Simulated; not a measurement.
**Sc7Si: random occupations of a lattice**

Aim: for Sc7Si, place the elements on a lattice in several ways and compare the relaxed cells.

All numbers below are computed with an electronic-structure code (DFT PBE, scalar-relativistic, plane waves, PAW).

## (1) The system as given

The cell holds 16 atoms (Sc14Si2): a = 7.214 Å, b = 7.214 Å, c = 7.214 Å, α = 90.00°, β = 90.00°, γ = 90.00°.

The sites of an ideal bcc lattice, at a guessed lattice constant, take 2 Si, 14 Sc (sublattices apart by semicolons), with a shake of 0.02 Å. Warren-Cowley parameters of the first shell (negative: unlike neighbours preferred): Sc-Si +0.00. In a cell this small the draw can fall short of the order aimed at.

As a file:

```xyz
16
Lattice="7.2138 0.0000 0.0000 0.0000 7.2138 0.0000 0.0000 0.0000 7.2138" Properties=species:S:1:pos:R:3 pbc="T T T"
Si    3.5370    7.1970    3.6292
Si    1.7804    1.8126    5.3957
Sc    7.2037    0.0223    7.1755
Sc    3.6237    0.0200    7.2112
Sc    0.0099    3.6146    7.2024
Sc    7.2126    0.0186    3.6338
Sc    1.7800    1.8113    1.8483
Sc    3.6005    3.6182    0.0201
Sc    5.3802    1.8139    1.8038
Sc    0.0331    3.6295    3.6151
Sc    1.8142    5.4006    1.8228
Sc    3.5694    3.5789    3.5959
Sc    5.3950    5.4126    1.7774
Sc    5.4101    1.8400    5.3815
Sc    1.7806    5.4196    5.3949
Sc    5.3913    5.3840    5.4251
```

## (2) Relaxing on a coarse mesh

A cheap relaxation: coarse mesh, no symmetry, loose thresholds.

File input.yaml:

```yaml
crystal:
  lattice:
    - [7.21381092, 0.0, 0.0]
    - [0.0, 7.21381092, 0.0]
    - [0.0, 0.0, 7.21381092]
  atoms:
    - { symbol: Si, position: [0.490314313, 0.9976751157, 0.5030855493] }
    - { symbol: Si, position: [0.2468070381, 0.2512617238, 0.7479708601] }
    - { symbol: Sc, position: [0.9985980771, 0.0030959726, 0.9946942289] }
    - { symbol: Sc, position: [0.5023334981, 0.0027733102, 0.9996413129] }
    - { symbol: Sc, position: [0.0013792532, 0.5010597239, 0.998417461] }
    - { symbol: Sc, position: [0.9998286593, 0.0025804426, 0.5037260997] }
    - { symbol: Sc, position: [0.2467533273, 0.2510846149, 0.256219331] }
    - { symbol: Sc, position: [0.4991113737, 0.5015639669, 0.0027819396] }
    - { symbol: Sc, position: [0.7458128999, 0.2514549661, 0.2500453001] }
    - { symbol: Sc, position: [0.0045830994, 0.5031278568, 0.5011428418] }
    - { symbol: Sc, position: [0.2514945887, 0.7486487221, 0.2526765745] }
    - { symbol: Sc, position: [0.4947952097, 0.4961188224, 0.4984765353] }
    - { symbol: Sc, position: [0.7478757589, 0.7503106467, 0.2463820608] }
    - { symbol: Sc, position: [0.7499700002, 0.2550698559, 0.7460012901] }
    - { symbol: Sc, position: [0.2468301113, 0.7512872921, 0.7478605838] }
    - { symbol: Sc, position: [0.7473589079, 0.7463481285, 0.7520447438] }
  symmetry: { detect: false }
basis:
  ecutwfc: 420
kpoints:
  mp_grid: { grid: [2, 2, 2], shift: [0.5, 0.5, 0.5] }
hamiltonian:
  xc: pbe
scf:
  occupations: { method: gaussian, width: 0.1 }
  lower_state_search: "off"
output:
  forces: true
  stress: true
  eigenvalues: true
relax:
  adjacent_minimum: "off"
  f_tol: 0.04
  max_steps: 50
  cell: { stress_tol: 0.3 }
```

Started as:

```
$ dft run input.yaml --threads 4 --pin off --max-ram 9216MiB --backend cpu --events-out ev --progress --plain --runs-dir out
```

The log of the run (excerpt; [...] marks lines left out):

```text
Warning: RAYON_NUM_THREADS=4 ignored (pool sized by the plan → 4); use --threads N
[...]
Pseudopotentials: kind: paw
Pseudopotential: Si, paw, valence charge 4, recommended cutoff 420 eV (normal), Si.paw
Pseudopotential: Sc, paw, valence charge 11, recommended cutoff 420 eV (normal), Sc.paw
Functional definition: PBE
[...]
Crystal: 16 atoms, lattice volume = 375.400 Å³
Basis set: ecut = 420 eV, 7249 PW (Γ), exchange–correlation on 100×100×100 points (8 copies of the dense FFT grid, shifted against one another)
Bands: 98, of which v1, the nominal top of the filled ones, is band 81 counted from 1 (80 counted from 0)
Symmetry: 1 space group operations
k-points: 4 of 8 (time reversal used)
[...]
SCF iter   1: F=—  HF=-31173.070458 eV  |F-HF|=—  |Δ(HF+E_count)|=         —  Δρ=8.18e-3  dr2=1.05e0  ethr=1.77e-3  ⟨swp⟩=6.2  Hψ=1597  notcnv=0
[...]
relax step   1: F+E_penalty+E_count = -31173.00149378 eV  Δ(F+E_penalty+E_count) = +0.000e0 eV  max|allowed force component| = 4.683e-1 eV/Å  Δτ_max = 0.0000 Å  P = -1.540 GPa  Ω = 375.400 Å³  (8 SCF iters, dr2 threshold 1.00e-7 eV, accepted)
[...]
relax step   4: F+E_penalty+E_count = -31174.55651973 eV  Δ(F+E_penalty+E_count) = -1.813e-1 eV  max|allowed force component| = 2.004e-1 eV/Å  Δτ_max = 0.1533 Å  P = -0.122 GPa  Ω = 368.020 Å³  energy of the carried Pulay correction = +1.128e-3 eV  (7 SCF iters, dr2 threshold 1.60e-6 eV, accepted)
[...]
relax step   7: F+E_penalty+E_count = -31175.10534116 eV  Δ(F+E_penalty+E_count) = -2.430e-1 eV  max|allowed force component| = 1.940e-1 eV/Å  Δτ_max = 0.2000 Å  P = -0.065 GPa  Ω = 364.353 Å³  energy of the carried Pulay correction = +1.702e-3 eV  (6 SCF iters, dr2 threshold 1.60e-6 eV, accepted)
[...]
relax step  10: F+E_penalty+E_count = -31175.30429145 eV  Δ(F+E_penalty+E_count) = -7.702e-2 eV  max|allowed force component| = 2.678e-1 eV/Å  Δτ_max = 0.2000 Å  P = -0.151 GPa  Ω = 365.089 Å³  energy of the carried Pulay correction = +1.586e-3 eV  (8 SCF iters, dr2 threshold 5.10e-7 eV, accepted)
[...]
relax step  13: F+E_penalty+E_count = -31175.50689694 eV  Δ(F+E_penalty+E_count) = -1.577e-2 eV  max|allowed force component| = 3.447e-2 eV/Å  Δτ_max = 0.0385 Å  P = -0.002 GPa  Ω = 360.224 Å³  energy of the carried Pulay correction = +2.360e-3 eV  (6 SCF iters, dr2 threshold 1.14e-6 eV, accepted)
relax step  14: F+E_penalty+E_count = -31175.50512079 eV  Δ(F+E_penalty+E_count) = +1.776e-3 eV  max|allowed force component| = 1.087e-1 eV/Å  Δτ_max = 0.0455 Å  P = -0.079 GPa  Ω = 360.541 Å³  energy of the carried Pulay correction = +2.309e-3 eV  (8 SCF iters, rejected (line search))
relax step  15: F+E_penalty+E_count = -31175.50954808 eV  Δ(F+E_penalty+E_count) = -2.651e-3 eV  max|allowed force component| = 1.707e-2 eV/Å  Δτ_max = 0.0218 Å  P = +0.017 GPa  Ω = 359.982 Å³  energy of the carried Pulay correction = +2.399e-3 eV  (7 SCF iters, accepted)
[...]
SCF iter   1: F=—  HF=-31175.509535 eV  |F-HF|=—  |Δ(HF+E_count)|=         —  Δρ=1.16e-4  dr2=5.47e-6  ethr=2.49e-6  ⟨swp⟩=3.0  Hψ=2316  notcnv=0
[...]
```

## (3) The output, continued: elements placed on the bcc lattice with like neighbours

Output, continued:

```text
preconditioner: auto → Kerker (q_TF=auto, 2.388 Å⁻¹)  [metal: Δε(μ)=0.046 eV  Ē_g=2.746 eV  σ=0.100 eV  W_gap=0.25  n_scr=82 (ndim 8)  ℏωp=13.8 eV  f_vac=0.000  D(μ)=17.71/eV (n_scr^D=160)]
SCF iter   2: F=—  HF=-31175.509277 eV  |F-HF|=—  |Δ(HF+E_count)|=   2.58e-4  Δρ=5.98e-5  dr2=1.38e-6  ethr=3.37e-9  ⟨swp⟩=2.2  Hψ=711  notcnv=0
SCF iter   3: F=—  HF=-31175.509282 eV  |F-HF|=—  |Δ(HF+E_count)|=   5.10e-6  Δρ=4.47e-6  dr2=2.06e-8  ethr=8.52e-10  ⟨swp⟩=2.0  Hψ=668  notcnv=0
iter 4 did not close the SCF: its close was put off for the readings that it lacked (scf_convergence_deferred on its scf_iter line)
SCF iter   4: F=-31175.509282 eV  HF=-31175.509282 eV  |F-HF|=8.73e-11  |Δ(HF+E_count)|=   2.37e-8  Δρ=7.91e-7  dr2=1.27e-9  ethr=1.27e-11  ⟨swp⟩=2.0  Hψ=494  notcnv=0
iter 5 did not close the SCF: its close was put off for the readings that it lacked (scf_convergence_deferred on its scf_iter line)
SCF iter   5: F=-31175.509282 eV  HF=-31175.509282 eV  |F-HF|=5.09e-11  |Δ(HF+E_count)|=  3.27e-10  Δρ=1.30e-7  dr2=9.34e-11  ethr=1.00e-12  ⟨swp⟩=2.0  Hψ=495  notcnv=0
SCF iter   6: F=-31175.509282 eV  HF=-31175.509282 eV  |F-HF|=3.64e-12  |Δ(HF+E_count)|=  1.09e-11  Δρ=3.87e-8  dr2=1.02e-11  ethr=1.00e-12  ⟨swp⟩=1.5  Hψ=820  notcnv=0
SCF 16 converged in 6 iterations: F = -31175.509282 eV  dr2 = 1.02e-11
relax step  16: F+E_penalty+E_count = -31175.50928241 eV  Δ(F+E_penalty+E_count) = +2.657e-4 eV  max|allowed force component| = 1.714e-2 eV/Å  Δτ_max = 0.0000 Å  P = +0.011 GPa  Ω = 359.982 Å³  stress off target by 6.94e-2 GPa  SCF on the basis re-selected at this cell (its energy is not comparable with the rows above)  (6 SCF iters)
basis re-selected at this cell: Δ(F+E_penalty+E_count) = +2.657e-4 eV, ΔP = -0.006 GPa vs the last step (what re-selecting the basis moved, of the pressure what is left beyond the Pulay correction that the steps carried, after the strain that the cell walked since its last selection, with what the two solves' SCF thresholds leave and, on support functions, any second-order correction that the steps lacked; it is no measure of the basis error at this ecutwfc). The dense FFT grid was sized anew with the basis: this SCF ran on 54×45×50 points, the steps before it on 50×50×50, so part of this shift can come from that change (see relax.cell in the input reference). This SCF's stress stands 6.94e-2 GPa from its target on what of the cell is left free (relax.cell.stress_tol is 3.00e-1 GPa) and its largest allowed force component is 1.71e-2 eV/Å (relax.f_tol is 4.00e-2 eV/Å): within both
SCF converged after 6 iterations
Free energy (F): -31175.509282 eV
Harris-Foulkes:  -31175.509282 eV  (|F-HF|=3.64e-12)
Internal energy: -31175.420755 eV  (E = F + TS)
E sigma→0 (E₀):  -31175.465019 eV
Entropy (-TS):   -0.088527 eV (-5.533 meV/atom)
Fermi energy:    9.764519 eV
--- Per-component energies (eV) ---
  E_band       = -2245.772212
  E_kinetic    = 3734.255593
  E_local      = -11846.501015  (includes V_loc(G=0)·N_el)
  E_nonlocal   = 1217.627038
  E_hartree    = 4091.698400
  E_xc         = -1571.657745
  E_vxc        = -1902.647130  (∫ρ·V_xc dr)
  E_paw        = -14403.590951  (= ΣΔE_a)
  E_vpaw       = -1631.903668  (= ΣTr[D̂ρ^β])
  E_aug_tail   = 0.000150  (compensation charges beyond the density's cutoff)
  E_ewald      = -12397.252226
  E_smearing   = -0.088527  (= −TS)
  E_closure    = -0.000000  (closes the sum)
  Σ components = -31175.509282   (vs F -31175.509282, Δ=0.00e0)
--- Forces (eV/Å), atoms counted from 1 ---
  atom   1  Si     0.01099394    -0.01713661    -0.00657628
  atom   2  Si    -0.00451033     0.01689411     0.00405710
  atom   3  Sc    -0.00567450    -0.00325928     0.00127811
  atom   4  Sc     0.00788448     0.00045232    -0.00490124
  atom   5  Sc    -0.00538824    -0.00212085     0.00915284
  atom   6  Sc    -0.01530051    -0.00401744     0.00046220
  atom   7  Sc    -0.00985697     0.00231358     0.00786035
  atom   8  Sc     0.00128405     0.00656388     0.00377698
  atom   9  Sc     0.00783339    -0.00154713     0.00035995
  atom  10  Sc    -0.00407393     0.00646695     0.00691121
  atom  11  Sc    -0.00508285    -0.00724711    -0.00428393
  atom  12  Sc     0.00152619    -0.00240839     0.00018060
  atom  13  Sc     0.00453349     0.00319876    -0.00604819
  atom  14  Sc     0.01497266     0.00406059    -0.00159603
  atom  15  Sc    -0.00087447     0.00291207    -0.00281100
  atom  16  Sc     0.00173366    -0.00512544    -0.00782262
  max |Σ_I F_I| component: 6.27e-8 eV/Å
--- Stress (GPa, compression-positive) ---
        0.007261       0.024264       0.036957
        0.024264       0.012152       0.026187
        0.036957       0.026187       0.012870
  P = ⅓ Tr σ = 0.0108 GPa (0.108 kbar)
--- Band table (eV) ---
  k-point 0: bands = ["-39.6922", "-39.6794", "-39.6189", "-39.6102", "-39.5873", "-39.5806", "-39.5488", "-39.5419", "-39.5211", "-39.5067", "-39.4715", "-39.4595", "-39.4180", "-39.3954", "-18.5125", "-18.4931", "-18.4387", "-18.4117", "-18.3995", "-18.3843", "-18.3782", "-18.3667", "-18.3555", "-18.3398", "-18.3175", "-18.3109", "-18.2934", "-18.2725", "-18.2627", "-18.2471", "-18.2428", "-18.2301", "-18.2185", "-18.1942", "-18.1814", "-18.1766", "-18.1657", "-18.1542", "-18.1431", "-18.1271", "-18.1202", "-18.1085", "-18.0961", "-18.0926", "-18.0688", "-18.0612", "-18.0517", "-18.0439", "-18.0259", "-18.0206", "-18.0104", "-17.9898", "-17.9847", "-17.9694", "-17.9461", "-17.9361", "2.0474", "2.5615", "5.6239", "6.2626", "6.3737", "6.9566", "7.0590", "7.3601", "7.5665", "7.9256", "8.1100", "8.1905", "8.3703", "8.5979", "8.6815", "8.8747", "8.9202", "9.1041", "9.1472", "9.3476", "9.4092", "9.4519", "9.5355", "9.5973", "9.7923", "9.9015", "9.9532", "10.0738", "10.1283", "10.2190", "10.3132", "10.3960", "10.4533", "10.4787", "10.6375", "10.6740", "10.8167", "10.8662", "10.9360", "11.0339", "11.0816", "11.1385"]
  k-point 1: bands = ["-39.6925", "-39.6792", "-39.6162", "-39.6128", "-39.5879", "-39.5807", "-39.5484", "-39.5419", "-39.5214", "-39.5065", "-39.4714", "-39.4594", "-39.4180", "-39.3956", "-18.5188", "-18.5014", "-18.4391", "-18.4092", "-18.3959", "-18.3846", "-18.3730", "-18.3608", "-18.3455", "-18.3333", "-18.3097", "-18.3036", "-18.2974", "-18.2777", "-18.2702", "-18.2494", "-18.2438", "-18.2257", "-18.2173", "-18.2007", "-18.1974", "-18.1788", "-18.1657", "-18.1555", "-18.1466", "-18.1231", "-18.1180", "-18.1097", "-18.1020", "-18.0815", "-18.0784", "-18.0681", "-18.0473", "-18.0349", "-18.0314", "-18.0207", "-18.0111", "-17.9844", "-17.9798", "-17.9604", "-17.9498", "-17.9422", "2.0614", "2.5516", "5.6651", "5.9907", "6.5439", "6.8289", "7.1077", "7.3817", "7.7700", "7.9551", "8.1500", "8.2166", "8.3930", "8.5622", "8.6934", "8.9077", "8.9552", "9.0751", "9.1789", "9.2723", "9.3349", "9.4585", "9.5487", "9.6043", "9.6698", "9.7463", "9.8563", "9.9703", "10.0884", "10.1785", "10.2451", "10.3687", "10.5031", "10.6197", "10.6551", "10.7707", "10.8903", "10.9653", "11.0273", "11.0545", "11.0774", "11.2462"]
  k-point 2: bands = ["-39.6925", "-39.6791", "-39.6169", "-39.6117", "-39.5881", "-39.5809", "-39.5490", "-39.5399", "-39.5233", "-39.5065", "-39.4699", "-39.4603", "-39.4181", "-39.3955", "-18.5161", "-18.5025", "-18.4403", "-18.4141", "-18.3956", "-18.3825", "-18.3705", "-18.3649", "-18.3416", "-18.3216", "-18.3160", "-18.3119", "-18.2901", "-18.2750", "-18.2677", "-18.2541", "-18.2495", "-18.2276", "-18.2192", "-18.2075", "-18.1987", "-18.1880", "-18.1529", "-18.1483", "-18.1413", "-18.1232", "-18.1223", "-18.1095", "-18.0918", "-18.0873", "-18.0755", "-18.0671", "-18.0500", "-18.0364", "-18.0296", "-18.0255", "-18.0104", "-17.9905", "-17.9786", "-17.9575", "-17.9509", "-17.9405", "2.0512", "2.5620", "5.6549", "6.1345", "6.4812", "6.8480", "6.9826", "7.3586", "7.6707", "7.9429", "8.0958", "8.3545", "8.4823", "8.5448", "8.7033", "8.8223", "8.8677", "9.1047", "9.2357", "9.2718", "9.3116", "9.4910", "9.5396", "9.6577", "9.8033", "9.8784", "9.9278", "9.9351", "10.0488", "10.1334", "10.2794", "10.4432", "10.5191", "10.5522", "10.6248", "10.7353", "10.7694", "10.8313", "10.9796", "11.0728", "11.1449", "11.1810"]
  k-point 3: bands = ["-39.6923", "-39.6795", "-39.6172", "-39.6109", "-39.5895", "-39.5803", "-39.5482", "-39.5399", "-39.5229", "-39.5070", "-39.4703", "-39.4603", "-39.4178", "-39.3955", "-18.5157", "-18.4949", "-18.4382", "-18.4089", "-18.4062", "-18.3869", "-18.3804", "-18.3563", "-18.3415", "-18.3329", "-18.3269", "-18.3103", "-18.2839", "-18.2720", "-18.2599", "-18.2564", "-18.2369", "-18.2275", "-18.2190", "-18.2138", "-18.1994", "-18.1754", "-18.1618", "-18.1549", "-18.1401", "-18.1256", "-18.1215", "-18.1090", "-18.0997", "-18.0798", "-18.0756", "-18.0610", "-18.0494", "-18.0351", "-18.0287", "-18.0249", "-18.0104", "-17.9852", "-17.9786", "-17.9753", "-17.9479", "-17.9362", "2.0631", "2.5363", "5.8134", "6.1201", "6.2996", "6.8555", "7.1195", "7.2830", "7.7012", "7.8695", "8.1367", "8.3292", "8.3852", "8.6178", "8.6958", "8.9234", "8.9490", "9.0384", "9.1604", "9.2800", "9.3718", "9.5356", "9.5565", "9.5819", "9.6403", "9.7311", "9.8547", "9.9929", "10.0250", "10.2466", "10.3155", "10.4057", "10.4490", "10.6491", "10.6753", "10.7163", "10.8015", "10.9227", "10.9831", "11.0434", "11.1580", "11.2462"]
--- Relaxed structure (15 steps of the walk, 14 accepted, 1 SCFs on fresh bases) ---
  F+E_penalty+E_count = -31175.50928241 eV   max|allowed force component| = 1.714e-2 eV/Å   (the final SCF, on the basis selected at the relaxed cell)
  cell:  # Å, volume = 359.9815 Å³
    - [7.658105759370839, -0.06578395349640499, 0.26098702630872633]
    - [-0.06578395349640499, 6.3984267504600725, 0.20445143687934758]
    - [0.26098702630872633, 0.20445143687934758, 7.362808416738155]
  atoms:
    - { symbol: Si, position: [0.5666509592102729, 0.9758685305703536, 0.5239920517047076] }
    - { symbol: Si, position: [0.17985133631874245, 0.2756730835974677, 0.7261581889048109] }
    - { symbol: Sc, position: [1.0443177469317626, 0.012486786477417897, 1.0373605835205717] }
    - { symbol: Sc, position: [0.44985947802967147, 0.027477563356295788, 0.9028916561651996] }
    - { symbol: Sc, position: [0.04342734656054124, 0.49983058259660995, 1.0276259845385287] }
    - { symbol: Sc, position: [0.9404383408969358, 0.00087441789011386, 0.46702285126356785] }
    - { symbol: Sc, position: [0.2969208654791024, 0.2241077510800113, 0.34717058845563237] }
    - { symbol: Sc, position: [0.4461298534733615, 0.491460829450563, -0.0218308262964368] }
    - { symbol: Sc, position: [0.7024023126763376, 0.23933851858796273, 0.21283373854700888] }
    - { symbol: Sc, position: [-0.014714909508419985, 0.508814048146505, 0.4561854538981181] }
    - { symbol: Sc, position: [0.3007942286260543, 0.7602454215117957, 0.2720183622639929] }
    - { symbol: Sc, position: [0.5243290128773577, 0.4673975238621331, 0.5646708104261507] }
    - { symbol: Sc, position: [0.7034487220322407, 0.7518760468130743, 0.2223960722904417] }
    - { symbol: Sc, position: [0.8061903188923909, 0.2508325079602716, 0.7831614521227156] }
    - { symbol: Sc, position: [0.22218915257600766, 0.7843740560649537, 0.6855954392768392] }
    - { symbol: Sc, position: [0.7616113507276406, 0.7428034932344705, 0.7939143056181506] }
```

Wall time 31 s (4 threads of AMD EPYC 9R45 (Zen 5), shared host); peak memory 1.1 GiB.

The steps of the relaxation:

| step | energy from step 1 (eV/cell) | largest force component (eV/Å) | pressure (GPa) | volume (Å³) |
| --- | --- | --- | --- | --- |
| 1 | 0.0000 | 0.4682 | -1.54 | 375.40 |
| 2 | -1.0589 | 0.3573 | 0.34 | 360.56 |
| 3 | -1.3737 | 0.3608 | 1.31 | 362.07 |
| 4 | -1.5550 | 0.2004 | -0.12 | 368.02 |
| 5 | -1.7116 | 0.3752 | -0.67 | 370.03 |
| 6 | -1.8609 | 0.4275 | -0.58 | 367.78 |
| 7 | -2.1038 | 0.1940 | -0.07 | 364.35 |
| 8 | -2.1939 | 0.1370 | -0.22 | 368.83 |
| 9 | -2.2258 | 0.0903 | 0.04 | 365.36 |
| 10 | -2.3028 | 0.2678 | -0.15 | 365.09 |
| 11 | -2.3450 | 0.3227 | 0.42 | 359.34 |
| 12 | -2.4896 | 0.1352 | -0.12 | 360.87 |
| 13 | -2.5054 | 0.0345 | 0.00 | 360.22 |
| 14x | -2.5036 | 0.1087 | -0.08 | 360.54 |
| 15 | -2.5081 | 0.0171 | 0.02 | 359.98 |
| 16 | -2.5078 | 0.0171 | 0.01 | 359.98 |

Step 1 is the start. Step 16 repeats the geometry before on a plane-wave basis chosen anew for that cell, so the energy can jump there without any move; the table keeps such jumps. 1 step was tried and not accepted (14; marked x where the table lists them).

| input's cell | before | after | change |
| --- | --- | --- | --- |
| a (Å) | 7.214 | 7.663 | +6.2 % |
| b (Å) | 7.214 | 6.402 | -11.3 % |
| c (Å) | 7.214 | 7.370 | +2.2 % |
| α (°) | 90.00 | 86.60 | -3.40° |
| β (°) | 90.00 | 86.03 | -3.97° |
| γ (°) | 90.00 | 91.02 | +1.02° |
| volume (Å³/atom) | 23.46 | 22.50 | -4.1 % |

The atom that moved most is Sc4, by 0.85 Å, apart from the change of the cell.

[end of part 1 of 2]
